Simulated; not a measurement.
# Ni2F: a trial structure relaxed, part 2 of 4

Where does Ni2F go from the start given, anti-tetragonal zirconia type (P4_2/nmc, No. 137)?

DFT PBE, scalar-relativistic, plane waves, PAW. Earlier steps stand in the parts before.

### 3 Rough relaxation on the coarse mesh

Contents of input.yaml:

```yaml
crystal:
  lattice:
    - [3.5467040547, 0.0, 0.0]
    - [0.0, 3.5467040547, 0.0]
    - [0.0, 0.0, 5.1058888493]
  atoms:
    - { symbol: Ni, position: [0.0, 0.5, 0.203], spin: 0.94 }
    - { symbol: Ni, position: [0.0, 0.5, 0.703], spin: 0.94 }
    - { symbol: Ni, position: [0.5, 0.0, 0.297], spin: 0.94 }
    - { symbol: Ni, position: [0.5, 0.0, 0.797], spin: 0.94 }
    - { symbol: F, position: [0.0, 0.0, 0.0] }
    - { symbol: F, position: [0.5, 0.5, 0.5] }
basis:
  ecutwfc: 420
kpoints:
  mp_grid: { grid: [6, 6, 4] }
hamiltonian:
  xc: pbe
scf:
  occupations: { method: gaussian, width: 0.1 }
  lower_state_search: "off"
output:
  forces: true
  stress: true
  eigenvalues: true
  populations: true
magnetization:
  spin_polarized: true
relax:
  adjacent_minimum: "off"
  f_tol: 0.04
  max_steps: 70
  cell: { stress_tol: 0.4 }
```

On the command line:

```console
dft run input.yaml --threads 1 --pin off --max-ram 2560MiB --backend cpu --events-out ev --progress --plain --runs-dir out
```

Output:

```text
Warning: RAYON_NUM_THREADS=1 ignored (pool sized by the plan → 1); use --threads N
Engine: dft, x86_64-unknown-linux-gnu
Pseudopotentials: kind: paw
Pseudopotential: Ni, paw, valence charge 18, recommended cutoff 420 eV (normal), Ni.paw
Pseudopotential: F, paw, valence charge 7, recommended cutoff 420 eV (normal), F.paw
Functional definition: PBE
  parameter kappa = 0.804
  parameter beta = 0.06672455060314922
  exchange = pbe_x(kappa = kappa, mu = beta*pi^2/3)
  correlation = pbe_c(beta = beta)
Crystal: 6 atoms, lattice volume = 64.228 Å³
Basis set: ecut = 420 eV, 1253 PW (Γ), exchange–correlation on 48×48×72 points (8 copies of the dense FFT grid, shifted against one another)
Bands: 54, of which v1, the nominal top of the filled ones, is band 43 counted from 1 (42 counted from 0)
Symmetry: 16 space group operations
Space group: P42/nmc (ITA 137), of the structure as read, at distance tolerance 4.0e-5 Å
Magnetic group: BNS 137.507 (UNI 1167), of the structure as read, at distance tolerance 4.0e-5 Å
k-points: 30 of 144
Non-local potential: Ni, projectors of the file, l = 0: 3, l = 1: 2, l = 2: 3, l = 3: 1
Non-local potential: F, projectors of the file, l = 0: 2, l = 1: 2, l = 2: 1
PAW form: soft (Blöchl's): semilocal exchange-correlation on the pseudo side does not see the compensation charge
PAW one-centre angular grid: Ni, 590 points (default); XC on 64 Gauss nodes
PAW one-centre angular grid: F, 110 points (default); XC on 64 Gauss nodes
Initial density: superposition of atomic densities (chi_scale 0.1, normalization cell, long waves kept (reshape's long-wave potential 0.01 eV rms))
Starting moments: Σ|m| = 3.76 μB on 4 of 6 sites
Initial wavefunctions: pseudopotential atomic-orbital guess
Functional: x = pbe(κ = 0.804, μ = 0.2195149727645171), c = pbe(β = 0.06672455060314922)
SCF iter   1: F=—  HF=-25012.310582 eV  |F-HF|=—  |Δ(HF+E_count)|=         —  Δρ=4.43e-1 (↑2.98e-1 ↓4.43e-1)  dr2=2.90e2  dr2_m=5.89e0  M=0.321 μB ∫|m|=0.391 μB  β_m=0.30  ethr=3.10e-3  ⟨swp⟩=5.1  Hψ=10485  notcnv=0  defer=10
preconditioner: auto → Kerker (q_TF=auto, 2.864 Å⁻¹)  [metal: Δε(μ)=0.040 eV  Ē_g=12.300 eV  σ=0.100 eV  W_gap=0.22  n_scr=28 (ndim 8)  ℏωp=34.0 eV  f_vac=0.000  D(μ)=2.67/eV (n_scr^D=20)]
spin=Collinear: Kerker preconditioning applied to the charge; magnetization (m = ρ↑ − ρ↓) channel mixes plain (no charge-response kernel on spin).
SCF iter   2: F=—  HF=-24970.035398 eV  |F-HF|=—  |Δ(HF+E_count)|=    4.23e1  Δρ=6.31e-2 (↑4.79e-2 ↓6.31e-2)  dr2=3.18e0  dr2_m=4.02e-1  M=3.232 μB ∫|m|=3.280 μB  β_m=1.00  ethr=3.10e-3  ⟨swp⟩=4.0  Hψ=9104  notcnv=0  defer=236
SCF iter   3: F=—  HF=-24968.390389 eV  |F-HF|=—  |Δ(HF+E_count)|=    1.65e0  Δρ=3.70e-2 (↑3.70e-2 ↓3.47e-2)  dr2=3.31e0  dr2_m=4.03e-3  M=3.211 μB ∫|m|=3.333 μB  β_m=1.00  ethr=3.10e-3  ⟨swp⟩=2.6  Hψ=5516  notcnv=0  defer=174
SCF iter   4: F=—  HF=-24967.333898 eV  |F-HF|=—  |Δ(HF+E_count)|=    1.06e0  Δρ=2.36e-2 (↑1.59e-2 ↓2.36e-2)  dr2=3.53e-1  dr2_m=4.22e-2  M=3.251 μB ∫|m|=3.479 μB  β_m=1.00  ethr=3.10e-3  ⟨swp⟩=2.1  Hψ=5318  notcnv=0  defer=182
SCF iter   5: F=—  HF=-24967.593722 eV  |F-HF|=—  |Δ(HF+E_count)|=   2.60e-1  Δρ=2.94e-2 (↑1.45e-2 ↓2.94e-2)  dr2=7.28e-1  dr2_m=3.85e-2  M=3.449 μB ∫|m|=3.705 μB  β_m=1.00  ethr=4.10e-4  ⟨swp⟩=2.2  Hψ=5924  notcnv=0  defer=174
SCF iter   6: F=—  HF=-24967.527497 eV  |F-HF|=—  |Δ(HF+E_count)|=   6.62e-2  Δρ=4.45e-3 (↑4.45e-3 ↓4.39e-3)  dr2=3.15e-2  dr2_m=5.46e-3  M=3.347 μB ∫|m|=3.640 μB  β_m=0.30  ethr=4.10e-4  ⟨swp⟩=2.2  Hψ=4638  notcnv=0  defer=174
SCF iter   7: F=—  HF=-24967.548109 eV  |F-HF|=—  |Δ(HF+E_count)|=   2.06e-2  Δρ=3.36e-3 (↑1.78e-3 ↓3.36e-3)  dr2=1.18e-2  dr2_m=1.28e-3  M=3.386 μB ∫|m|=3.688 μB  β_m=1.00  ethr=3.66e-5  ⟨swp⟩=1.8  Hψ=4747  notcnv=0  defer=170
SCF iter   8: F=—  HF=-24967.564583 eV  |F-HF|=—  |Δ(HF+E_count)|=   1.65e-2  Δρ=4.84e-3 (↑4.75e-3 ↓4.84e-3)  dr2=2.63e-2  dr2_m=1.78e-4  M=3.352 μB ∫|m|=3.678 μB  β_m=0.30  ethr=1.37e-5  ⟨swp⟩=2.0  Hψ=4778  notcnv=0  defer=170
SCF iter   9: F=—  HF=-24967.580953 eV  |F-HF|=—  |Δ(HF+E_count)|=   1.64e-2  Δρ=2.93e-3 (↑2.93e-3 ↓1.88e-3)  dr2=7.78e-3  dr2_m=2.76e-4  M=3.366 μB ∫|m|=3.698 μB  β_m=1.00  ethr=1.37e-5  ⟨swp⟩=2.3  Hψ=4728  notcnv=0  defer=170
SCF iter  10: F=—  HF=-24967.585504 eV  |F-HF|=—  |Δ(HF+E_count)|=   4.55e-3  Δρ=1.26e-3 (↑1.26e-3 ↓5.71e-4)  dr2=6.75e-4  dr2_m=2.92e-4  M=3.375 μB ∫|m|=3.717 μB  β_m=1.00  ethr=9.05e-6  ⟨swp⟩=1.0  Hψ=3081  notcnv=0  defer=170
SCF iter  11: F=—  HF=-24967.587434 eV  |F-HF|=—  |Δ(HF+E_count)|=   1.93e-3  Δρ=1.39e-3 (↑2.07e-4 ↓1.39e-3)  dr2=7.50e-4  dr2_m=2.62e-4  M=3.391 μB ∫|m|=3.738 μB  β_m=1.00  ethr=7.85e-7  ⟨swp⟩=2.2  Hψ=4879  notcnv=0  defer=170
SCF iter  12: F=—  HF=-24967.589194 eV  |F-HF|=—  |Δ(HF+E_count)|=   1.76e-3  Δρ=1.17e-3 (↑4.71e-4 ↓1.17e-3)  dr2=9.90e-4  dr2_m=8.05e-5  M=3.399 μB ∫|m|=3.749 μB  β_m=1.00  ethr=7.85e-7  ⟨swp⟩=1.5  Hψ=3686  notcnv=0  defer=170
SCF iter  13: F=—  HF=-24967.590356 eV  |F-HF|=—  |Δ(HF+E_count)|=   1.16e-3  Δρ=3.12e-4 (↑8.69e-5 ↓3.12e-4)  dr2=3.75e-5  dr2_m=1.26e-5  M=3.399 μB ∫|m|=3.752 μB  β_m=1.00  ethr=7.85e-7  ⟨swp⟩=1.5  Hψ=3533  notcnv=0  defer=170
SCF iter  14: F=—  HF=-24967.591155 eV  |F-HF|=—  |Δ(HF+E_count)|=   7.99e-4  Δρ=3.45e-4 (↑7.39e-5 ↓3.45e-4)  dr2=3.11e-5  dr2_m=2.10e-5  M=3.402 μB ∫|m|=3.758 μB  β_m=1.00  ethr=4.36e-8  ⟨swp⟩=2.0  Hψ=5614  notcnv=0  defer=170
SCF iter  15: F=—  HF=-24967.591566 eV  |F-HF|=—  |Δ(HF+E_count)|=   4.11e-4  Δρ=2.28e-4 (↑1.08e-4 ↓2.28e-4)  dr2=8.44e-6  dr2_m=1.07e-5  M=3.404 μB ∫|m|=3.761 μB  β_m=0.30  ethr=3.62e-8  ⟨swp⟩=2.1  Hψ=4984  notcnv=0  defer=170
Mixer restart at iter 15: flushing history
spin-set hold released at iteration 15 (site moments' squared step at or under half its running peak, from the soft ceiling on): the magnetisation degrees of freedom join the quasi-Newton model from the next iteration; the mixer history was flushed
SCF iter  16: F=—  HF=-24967.591878 eV  |F-HF|=—  |Δ(HF+E_count)|=   3.11e-4  Δρ=2.67e-4 (↑1.65e-4 ↓2.67e-4)  dr2=6.09e-6  dr2_m=2.17e-5  M=3.405 μB ∫|m|=3.764 μB  β_m=0.60  ethr=9.81e-9  ⟨swp⟩=2.0  Hψ=5669  notcnv=0  defer=170
SCF iter  17: F=—  HF=-24967.592242 eV  |F-HF|=—  |Δ(HF+E_count)|=   3.65e-4  Δρ=2.60e-4 (↑1.26e-4 ↓2.60e-4)  dr2=6.38e-6  dr2_m=2.02e-5  M=3.411 μB ∫|m|=3.774 μB  β_m=0.82  ethr=7.09e-9  ⟨swp⟩=2.6  Hψ=5939  notcnv=0  defer=170
SCF iter  18: F=—  HF=-24967.592248 eV  |F-HF|=—  |Δ(HF+E_count)|=   6.06e-6  Δρ=3.00e-4 (↑1.71e-4 ↓3.00e-4)  dr2=7.62e-5  dr2_m=3.30e-6  M=3.409 μB ∫|m|=3.774 μB  β_m=0.82  ethr=7.09e-9  ⟨swp⟩=2.3  Hψ=5831  notcnv=0  defer=170
SCF iter  19: F=—  HF=-24967.592235 eV  |F-HF|=—  |Δ(HF+E_count)|=   1.30e-5  Δρ=4.75e-5 (↑1.69e-5 ↓4.75e-5)  dr2=8.77e-7  dr2_m=2.43e-7  M=3.412 μB ∫|m|=3.775 μB  β_m=0.91  ethr=7.09e-9  ⟨swp⟩=2.0  Hψ=5724  notcnv=0  defer=170
SCF iter  20: F=—  HF=-24967.592236 eV  |F-HF|=—  |Δ(HF+E_count)|=   3.30e-7  Δρ=2.16e-5 (↑4.67e-6 ↓2.16e-5)  dr2=8.61e-8  dr2_m=6.34e-8  M=3.411 μB ∫|m|=3.775 μB  β_m=0.96  ethr=1.16e-10  ⟨swp⟩=9.4  Hψ=15259  notcnv=0
SCF iter  21: F=—  HF=-24967.592236 eV  |F-HF|=—  |Δ(HF+E_count)|=   1.73e-7  Δρ=1.35e-5 (↑9.31e-6 ↓1.35e-5)  dr2=1.61e-7  dr2_m=9.91e-9  M=3.411 μB ∫|m|=3.775 μB  β_m=0.79  ethr=1.00e-10  ⟨swp⟩=4.9  Hψ=12291  notcnv=0
SCF iter  22: F=-24967.592236 eV  HF=-24967.592236 eV  |F-HF|=9.64e-9  |Δ(HF+E_count)|=   2.45e-8  Δρ=3.57e-6 (↑1.49e-6 ↓3.57e-6)  dr2=1.08e-8  dr2_m=7.41e-10  M=3.411 μB ∫|m|=3.775 μB  ethr=1.00e-10  ⟨swp⟩=2.1  Hψ=10393  notcnv=0
SCF 1 converged in 22 iterations: F = -24967.592236 eV  dr2 = 1.08e-8
relax step   1: F+E_penalty+E_count = -24967.59223573 eV  Δ(F+E_penalty+E_count) = +0.000e0 eV  max|allowed force component| = 3.393e-1 eV/Å  Δτ_max = 0.0000 Å  P = +19.314 GPa  Ω = 64.228 Å³  (22 SCF iters, dr2 threshold 1.00e-7 eV, accepted)
[... from here on, the SCF cycles and remarks between the steps are left out, and one step in 2 is shown ...]
relax step   2: F+E_penalty+E_count = -24968.00138662 eV  Δ(F+E_penalty+E_count) = -4.092e-1 eV  max|allowed force component| = 3.018e-1 eV/Å  Δτ_max = 0.0271 Å  P = +9.154 GPa  Ω = 68.357 Å³  energy of the carried Pulay correction = -1.078e-2 eV  (11 SCF iters, dr2 threshold 6.00e-7 eV, accepted)
relax step   4: F+E_penalty+E_count = -24968.36470273 eV  Δ(F+E_penalty+E_count) = -1.252e-1 eV  max|allowed force component| = 1.648e-1 eV/Å  Δτ_max = 0.0223 Å  P = -2.105 GPa  Ω = 74.248 Å³  energy of the carried Pulay correction = -2.505e-2 eV  (9 SCF iters, dr2 threshold 6.00e-7 eV, accepted)
relax step   6: F+E_penalty+E_count = -24968.63462041 eV  Δ(F+E_penalty+E_count) = -1.280e-1 eV  max|allowed force component| = 4.598e-2 eV/Å  Δτ_max = 0.0066 Å  P = -3.406 GPa  Ω = 71.613 Å³  energy of the carried Pulay correction = -1.882e-2 eV  (8 SCF iters, dr2 threshold 6.00e-7 eV, accepted)
relax step   8: F+E_penalty+E_count = -24968.66582465 eV  Δ(F+E_penalty+E_count) = -2.289e-3 eV  max|allowed force component| = 2.768e-3 eV/Å  Δτ_max = 0.0032 Å  P = -0.308 GPa  Ω = 69.300 Å³  energy of the carried Pulay correction = -1.315e-2 eV  (7 SCF iters, dr2 threshold 6.00e-7 eV, accepted)
relax step  10: F+E_penalty+E_count = -24969.16358621 eV  Δ(F+E_penalty+E_count) = -4.972e-1 eV  max|allowed force component| = 1.903e-2 eV/Å  Δτ_max = 0.0000 Å  P = +8.552 GPa  Ω = 69.384 Å³  stress off target by 2.22e1 GPa  SCF on the basis re-selected at this cell (its energy is not comparable with the rows above)  (10 SCF iters)
relax step  12: F+E_penalty+E_count = -24969.88976172 eV  Δ(F+E_penalty+E_count) = -3.582e-1 eV  max|allowed force component| = 3.250e-3 eV/Å  Δτ_max = 0.0055 Å  P = +5.673 GPa  Ω = 70.606 Å³  energy of the carried Pulay correction = -2.870e-3 eV  (8 SCF iters, dr2 threshold 6.00e-7 eV, accepted)
relax step  14: F+E_penalty+E_count = -24970.53162889 eV  Δ(F+E_penalty+E_count) = -3.056e-1 eV  max|allowed force component| = 6.002e-2 eV/Å  Δτ_max = 0.0011 Å  P = +2.711 GPa  Ω = 70.844 Å³  energy of the carried Pulay correction = -3.024e-3 eV  (8 SCF iters, dr2 threshold 6.00e-7 eV, accepted)
relax step  16: F+E_penalty+E_count = -24970.93255287 eV  Δ(F+E_penalty+E_count) = -1.539e-1 eV  max|allowed force component| = 5.792e-3 eV/Å  Δτ_max = 0.0076 Å  P = +0.900 GPa  Ω = 68.482 Å³  energy of the carried Pulay correction = +3.973e-3 eV  (9 SCF iters, dr2 threshold 6.00e-7 eV, accepted)
relax step  18: F+E_penalty+E_count = -24970.94463345 eV  Δ(F+E_penalty+E_count) = -5.873e-3 eV  max|allowed force component| = 7.032e-3 eV/Å  Δτ_max = 0.0095 Å  P = -1.449 GPa  Ω = 68.495 Å³  energy of the carried Pulay correction = +4.088e-3 eV  (8 SCF iters, dr2 threshold 6.00e-7 eV, accepted)
relax step  20: F+E_penalty+E_count = -24971.47976732 eV  Δ(F+E_penalty+E_count) = -5.318e-1 eV  max|allowed force component| = 9.993e-4 eV/Å  Δτ_max = 0.0000 Å  P = +9.104 GPa  Ω = 68.009 Å³  stress off target by 2.45e1 GPa  SCF on the basis re-selected at this cell (its energy is not comparable with the rows above)  (10 SCF iters)
relax step  22: F+E_penalty+E_count = -24972.02971207 eV  Δ(F+E_penalty+E_count) = -2.495e-1 eV  max|allowed force component| = 6.835e-3 eV/Å  Δτ_max = 0.0024 Å  P = +5.131 GPa  Ω = 68.963 Å³  energy of the carried Pulay correction = -1.956e-3 eV  (9 SCF iters, dr2 threshold 6.00e-7 eV, accepted)
relax step  24: F+E_penalty+E_count = -24972.41867951 eV  Δ(F+E_penalty+E_count) = -1.659e-1 eV  max|allowed force component| = 7.701e-2 eV/Å  Δτ_max = 0.0047 Å  P = +3.425 GPa  Ω = 68.093 Å³  energy of the carried Pulay correction = +9.524e-4 eV  (9 SCF iters, dr2 threshold 6.00e-7 eV, accepted)
relax step  26: F+E_penalty+E_count = -24972.55188321 eV  Δ(F+E_penalty+E_count) = -2.651e-2 eV  max|allowed force component| = 2.858e-3 eV/Å  Δτ_max = 0.0044 Å  P = -0.839 GPa  Ω = 67.264 Å³  energy of the carried Pulay correction = +3.778e-3 eV  (11 SCF iters, dr2 threshold 6.00e-7 eV, accepted)
relax step  28: F+E_penalty+E_count = -24972.72374232 eV  Δ(F+E_penalty+E_count) = -1.697e-1 eV  max|allowed force component| = 8.841e-3 eV/Å  Δτ_max = 0.0000 Å  P = +3.537 GPa  Ω = 67.111 Å³  stress off target by 9.54e0 GPa  SCF on the basis re-selected at this cell (its energy is not comparable with the rows above)  (9 SCF iters)
relax step  30: F+E_penalty+E_count = -24972.81842620 eV  Δ(F+E_penalty+E_count) = -1.750e-2 eV  max|allowed force component| = 1.684e-1 eV/Å  Δτ_max = 0.0092 Å  P = -2.086 GPa  Ω = 68.474 Å³  energy of the carried Pulay correction = -2.230e-3 eV  (9 SCF iters, dr2 threshold 6.00e-7 eV, accepted)
relax step  32: F+E_penalty+E_count = -24972.83779384 eV  Δ(F+E_penalty+E_count) = -4.474e-3 eV  max|allowed force component| = 1.443e-2 eV/Å  Δτ_max = 0.0000 Å  P = +0.146 GPa  Ω = 67.282 Å³  stress off target by 5.04e-1 GPa  SCF on the basis re-selected at this cell (its energy is not comparable with the rows above)  (9 SCF iters)
relax step  34: F+E_penalty+E_count = -24972.83814249 eV  Δ(F+E_penalty+E_count) = +1.226e-4 eV  max|allowed force component| = 6.169e-4 eV/Å  Δτ_max = 0.0000 Å  P = +0.000 GPa  Ω = 67.277 Å³  stress off target by 7.80e-2 GPa  SCF on the basis re-selected at this cell (its energy is not comparable with the rows above)  (5 SCF iters)
[... 1 line left out ...]
SCF converged after 5 iterations
Magnetization: 3.9094 μB (44.9547 up, 41.0453 down)
Absolute magnetization: 4.2931 μB (∫|ρ↑−ρ↓|, with the PAW one-centre terms)
Spin contamination: 0.0417 ħ² per cell (⟨S²⟩ above its minimum at these occupations)
Per-site moments (μB) at R_I (Å): [(0.9685507339786147, 0.8779566832212568), (0.9685507339786144, 0.8779566832212562), (0.968550733978615, 0.8779566832212568), (0.9685507339786142, 0.877956683221256), (0.07922151369749421, 0.877956683221256), (0.07922151369749444, 0.8779566832212562)]
Free energy (F): -24972.838142 eV
Harris-Foulkes:  -24972.838142 eV  (|F-HF|=3.61e-8)
Internal energy: -24972.786280 eV  (E = F + TS)
E sigma→0 (E₀):  -24972.812211 eV
Entropy (-TS):   -0.051862 eV (-8.644 meV/atom)
Fermi energy:    12.822289 eV
--- Per-component energies (eV) ---
  E_band       = -1488.079719
  E_kinetic    = 1533.406258
  E_local      = -17214.328556  (includes V_loc(G=0)·N_el)
  E_nonlocal   = 2710.104409
  E_hartree    = 7185.966105
  E_xc         = -491.887182
  E_vxc        = -632.668620  (∫ρ·V_xc dr)
  E_paw        = -6933.248175  (= ΣΔE_a)
  E_vpaw       = -2256.538112  (= ΣTr[D̂ρ^β])
  E_aug_tail   = 0.005906  (compensation charges beyond the density's cutoff)
  E_ewald      = -11762.805045
  E_smearing   = -0.051862  (= −TS)
  E_closure    = -0.000000  (closes the sum)
  Σ components = -24972.838142   (vs F -24972.838142, Δ=0.00e0)
--- Forces (eV/Å), atoms counted from 1 ---
  atom   1  Ni     0.00000000     0.00000000    -0.00061691
  atom   2  Ni     0.00000000     0.00000000    -0.00061691
  atom   3  Ni    -0.00000000     0.00000000     0.00061691
  atom   4  Ni     0.00000000     0.00000000     0.00061691
  atom   5  F      0.00000000     0.00000000    -0.00000000
  atom   6  F     -0.00000000     0.00000000     0.00000000
  max |Σ_I F_I| component: 4.16e-17 eV/Å
--- Stress (GPa, compression-positive) ---
       -0.038709      -0.000000       0.000000
       -0.000000      -0.038709      -0.000000
        0.000000      -0.000000       0.078014
  P = ⅓ Tr σ = 0.0002 GPa (0.002 kbar)
--- Band table (eV; the first three rows and the last of 60) ---
[... 4 lines left out ...]
--- Relaxed structure (29 steps of the walk, 29 accepted, 5 SCFs on fresh bases) ---
  F+E_penalty+E_count = -24972.83814249 eV   max|allowed force component| = 6.169e-4 eV/Å   (the final SCF, on the basis selected at the relaxed cell)
  cell:  # Å, volume = 67.2769 Å³
    - [2.5999100273439786, 3.603200271945524e-33, 0.0]
    - [3.603200271945524e-33, 2.5999100273439786, 0.0]
    - [0.0, 0.0, 9.952894562033725]
  atoms:
    - { symbol: Ni, position: [-1.024790474955473e-35, 0.49999999999999994, 0.16932409603466836] }
    - { symbol: Ni, position: [7.971623707512629e-35, 0.49999999999999994, 0.6693240960346682] }
    - { symbol: Ni, position: [0.49999999999999994, 2.8816984420804826e-35, 0.33067590396533164] }
    - { symbol: Ni, position: [0.49999999999999994, 2.4150409424888526e-35, 0.8306759039653319] }
    - { symbol: F, position: [-3.1433094645788154e-35, 2.726587852727584e-36, 1.8049195229524484e-19] }
    - { symbol: F, position: [0.49999999999999994, 0.49999999999999994, 0.5] }
--- Löwdin populations: 6 sites ---
  site symbol       q [e]    m [muB]
     0     Ni     17.5149     0.9603
     1     Ni     17.5149     0.9603
     2     Ni     17.5149     0.9603
     3     Ni     17.5149     0.9603
     4      F      7.6094     0.0911
     5      F      7.6094     0.0911
  spilling = 0.008391 (of n_electrons = 86.000000)
```

Wall time 5 min (1 thread of Intel Xeon 6975P-C (Granite Rapids), shared host); peak memory 0.48 GiB.

Step by step:

| step | energy from step 1 (eV/cell) | largest force component (eV/Å) | pressure (GPa) | volume (Å³) |
| --- | --- | --- | --- | --- |
| 1 | 0.0000 | 0.3393 | 19.31 | 64.23 |
| 2 | -0.4092 | 0.3018 | 9.15 | 68.36 |
| 3 | -0.6473 | 0.2143 | 0.83 | 72.81 |
| 4 | -0.7725 | 0.1648 | -2.11 | 74.25 |
| 5 | -0.9144 | 0.0609 | -3.56 | 73.93 |
| 6 | -1.0424 | 0.0460 | -3.41 | 71.61 |
| 7 | -1.0713 | 0.0316 | 1.40 | 69.10 |
| 8 | -1.0736 | 0.0028 | -0.31 | 69.30 |
| 9 | -1.0742 | 0.0002 | 0.01 | 69.38 |
| 10 | -1.5713 | 0.0190 | 8.55 | 69.38 |
| 11 | -1.9394 | 0.0393 | 8.92 | 69.14 |
| 12 | -2.2975 | 0.0032 | 5.67 | 70.61 |
| 13 | -2.6338 | 0.0187 | 3.98 | 71.03 |
| 14 | -2.9394 | 0.0600 | 2.71 | 70.84 |
| 15 | -3.1864 | 0.0753 | 1.54 | 70.13 |
| 16 | -3.3403 | 0.0058 | 0.90 | 68.48 |
| 17 | -3.3465 | 0.2829 | 1.17 | 67.69 |
| 18 | -3.3524 | 0.0070 | -1.45 | 68.49 |
| 19 | -3.3557 | 0.0013 | 0.00 | 68.01 |
| 20 | -3.8875 | 0.0010 | 9.10 | 68.01 |
| 21 | -4.1880 | 0.0164 | 8.05 | 68.08 |
| 22 | -4.4375 | 0.0068 | 5.13 | 68.96 |
| 23 | -4.6605 | 0.0502 | 5.21 | 68.18 |
| 24 | -4.8264 | 0.0770 | 3.42 | 68.09 |
| 25 | -4.9331 | 0.0250 | 2.11 | 67.33 |
| 26 | -4.9596 | 0.0029 | -0.84 | 67.26 |
| 27 | -4.9618 | 0.0052 | 0.08 | 67.11 |
| 28 | -5.1315 | 0.0088 | 3.54 | 67.11 |
| 29 | -5.2087 | 0.0670 | 2.43 | 66.95 |
| 30 | -5.2262 | 0.1684 | -2.09 | 68.47 |
| 31 | -5.2411 | 0.0132 | 0.01 | 67.28 |
| 32 | -5.2456 | 0.0144 | 0.15 | 67.28 |
| 33 | -5.2460 | 0.0010 | 0.01 | 67.28 |
| 34 | -5.2459 | 0.0006 | 0.00 | 67.28 |

Step 1 is the start. Steps 10, 20, 28, 32, 34 each repeat the geometry before them on a plane-wave basis chosen anew, so the energy can jump there without any move.

|  | before | after | change |
| --- | --- | --- | --- |
| a (Å) | 3.547 | 2.600 | -26.7 % |
| b (Å) | 3.547 | 2.600 | -26.7 % |
| c (Å) | 5.106 | 9.953 | +94.9 % |
| volume (Å³/atom) | 10.70 | 11.21 | +4.7 % |
| shortest distance (Å) | 2.054 | 2.128 | +3.6 % |
| space group (0.01 Å) | P4_2/nmc | P4_2/nmc | same |

The run keeps the 16 symmetry operations of the start, so it could not have lowered the symmetry.

By site:

```tsv
atom	moment in the atom's sphere (μB)	Löwdin electrons
Ni1	0.97	17.51
Ni2	0.97	17.51
Ni3	0.97	17.51
Ni4	0.97	17.51
F5	0.08	7.61
F6	0.08	7.61
```

The Löwdin counts miss 0.72 of the 86 electrons, which the atomic orbitals do not span, so they are no charges.

(Continued in part 3 of 4.)
